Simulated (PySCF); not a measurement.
# [SiCl3]+ (SMILES Cl[Si+](Cl)Cl) at 6 levels

Aim: a comparison of 6 runs (HF/STO-3G, HF/3-21G, HF/6-31G, HF/aug-cc-pVDZ, B3LYP/6-31G*) of [SiCl3]+. 

Program for the calculation: PySCF 2.14.0.

## (1) The structure to begin with

[SiCl3]+ has 4 atoms, charge +1, and is taken as a singlet. SMILES: `Cl[Si+](Cl)Cl`. The coordinates come from a PBE0-D4/def2-TZVP relaxation.

Bond lengths: Cl1–Si2 1.947 Å, Si2–Cl3 1.947 Å, Si2–Cl4 1.947 Å. Angles: Cl1–Si2–Cl3 120.0°, Cl1–Si2–Cl4 120.0°, Cl3–Si2–Cl4 120.0°.

## (2) Energy and gradient at HF/STO-3G (run 1)

mol.xyz

```xyz
4

Cl    -1.556000    -0.622300     0.990900
Si     0.000000    -0.000100    -0.000100
Cl     1.772000    -0.669600     0.449500
Cl    -0.216000     1.292000    -1.440300
```

job.py

```python
from pyscf import gto, scf

mol = gto.M(
    atom='mol.xyz',
    basis='sto-3g',
    verbose=4,
    charge=1,
    max_memory=1860,
    spin=0,
)

myscf = scf.RHF(mol)
myscf.conv_tol = 1e-10
myscf.kernel()
if not myscf.converged:
    myscf = myscf.newton().run(myscf.mo_coeff, myscf.mo_occ)

e_tot = myscf.e_tot
print(f'total energy: {e_tot:.8f} hartree')
grad = myscf.nuc_grad_method().kernel()
dip = myscf.dip_moment()
pop, q = myscf.mulliken_pop()
```

Command:

```sh
$ OMP_NUM_THREADS=1 python job.py
```

The program printed:

```text
PySCF version 2.14.0

[... 54 lines left out ...]
converged SCF energy = -1649.18468491682
total energy: -1649.18468492 hartree
[... 11 lines left out ...]
WARN: System has nonzero charge 1; the dipole moment is origin-dependent.
[... 2 lines left out ...]
Dipole moment(X, Y, Z, Debye):  0.00005, -0.00077, -0.00081
[... 41 lines left out ...]
charge of    3Cl =     -0.08026
```

Run time: 1.7 s. Hardware: 1 thread of Intel Xeon at 2.70GHz, shared host; peak memory 0.12 GiB.

## (3) Energy and forces at HF/3-21G (run 2)

job.py

```python
import pyscf.grad
from pyscf import gto, scf

molecule = gto.M(
    atom='''
Cl    -2.940414    -1.175977     1.872530
Si     0.000000    -0.000189    -0.000189
Cl     3.348595    -1.265361     0.849432
Cl    -0.408181     2.441526    -2.721773
''',
    charge=1,
    verbose=4,
    max_memory=1860,
    basis='3-21g',
    unit='bohr',
)

mf = scf.RHF(molecule)
mf.conv_tol = 1e-10
mf.kernel()
if not mf.converged:
    mf = mf.newton().run(mf.mo_coeff, mf.mo_occ)

etot = mf.e_tot
print('E(%s) = %.9f' % ('HF', etot))
grad = mf.Gradients().kernel()
mf.analyze()
```

Command:

```sh
$ OMP_NUM_THREADS=1 python job.py
```

The program printed:

```text
PySCF version 2.14.0

[... 71 lines left out ...]
One-electron Energy =                -2937.700793247416186
[... 12 lines left out ...]
MO #8   energy= -8.24941329070015  occ= 2
[... 10 lines left out ...]
MO #19  energy= -4.64716849585973  occ= 2
[... 10 lines left out ...]
MO #30  energy= -0.731838781624134 occ= 2
[... 10 lines left out ...]
MO #41  energy= 0.521310935226266  occ= 0
[... 10 lines left out ...]
MO #52  energy= 0.802135178910734  occ= 0
[... 60 lines left out ...]
WARN: System has nonzero charge 1; the dipole moment is origin-dependent.
Location of origin: [0. 0. 0.]

Dipole moment(X, Y, Z, Debye):  0.00005, -0.00067, -0.00071
```

Run time: 1.9 s. Hardware: 1 thread of Intel Xeon at 2.70GHz, shared host; peak memory 0.12 GiB.

Runs 3 to 5 aren't shown in full; the table further down has their settings and results.

## (4) Energy and forces at B3LYP/6-31G(d) (Cartesian functions) (run 6)

input.py

```python
# Cl[Si+](Cl)Cl
import pyscf.grad
from pyscf import gto, dft

system = gto.M(
    atom='Cl -1.556000 -0.622300 0.990900; Si -0.000000 -0.000100 -0.000100; Cl 1.772000 -0.669600 0.449500; Cl -0.216000 1.292000 -1.440300',
    cart=True,
    charge=1,
    basis='6-31g*',
    max_memory=1860,
    verbose=4,
)

mf = dft.RKS(system, xc='b3lyp')
mf.grids.level = 5
mf.conv_tol = 1e-10
mf.kernel()
if not mf.converged:
    mf = mf.newton().run(mf.mo_coeff, mf.mo_occ)

e_final = mf.e_tot
print(f'total energy: {e_final:.8f} hartree')
grad = mf.Gradients().kernel()
dip = mf.dip_moment()
pop, q = mf.mulliken_pop()
```

Command:

```sh
$ OMP_NUM_THREADS=1 python input.py
```

The program printed:

```text
PySCF version 2.14.0

[... 69 lines left out ...]
converged SCF energy = -1669.87781073279
total energy: -1669.87781073 hartree
[... 12 lines left out ...]
WARN: System has nonzero charge 1; the dipole moment is origin-dependent.
[... 2 lines left out ...]
Dipole moment(X, Y, Z, Debye):  0.00004, -0.00039, -0.00042
[... 81 lines left out ...]
charge of    3Cl =      0.12127
```

It took 23 s on 1 thread of Intel Xeon at 2.70GHz, shared host; peak memory 0.74 GiB.

## (5) The series

| run | level | integration grid | Cartesian functions | energy (Eh) | HOMO energy (eV) | LUMO energy (eV) | HOMO–LUMO gap (eV) | wall time |
| --- | --- | --- | --- | --- | --- | --- | --- | --- |
| 1 | HF/STO-3G | – | no | -1649.184685 | -18.76 | -4.43 | 14.33 | 1.7 s |
| 2 | HF/3-21G | – | no | -1659.020926 | -19.57 | -6.32 | 13.25 | 1.9 s |
| 3 | HF/6-31G | – | no | -1666.987364 | -19.50 | -6.29 | 13.22 | 6.9 s |
| 4 | HF/aug-cc-pVDZ | – | no | -1667.278879 | -18.80 | -4.91 | 13.90 | 18 s |
| 5 | B3LYP/6-31G* (spherical functions) | 5 | no | -1669.866452 | -15.25 | -8.70 | 6.55 | 25 s |
| 6 | B3LYP/6-31G* (Cartesian functions) | 5 | yes | -1669.877811 | -15.25 | -8.70 | 6.55 | 23 s |

## (6) Summary of results

| quantity | value |
| --- | --- |
| run 6: total energy | -1669.87781 Eh |
| run 6: HOMO energy | -15.25 eV |
| run 6: LUMO energy | -8.70 eV |
| run 6: HOMO–LUMO gap | 6.55 eV |
| run 6: largest force on an atom | 0.660 eV/Å |

What this shows: The HOMO–LUMO gap runs from 6.55 eV (B3LYP/6-31G*) to 14.33 eV (HF/STO-3G). The two ends differ in method and basis. In run 1 the basis is minimal, so the values are rough. All runs together took 76 s, the longest 25 s.
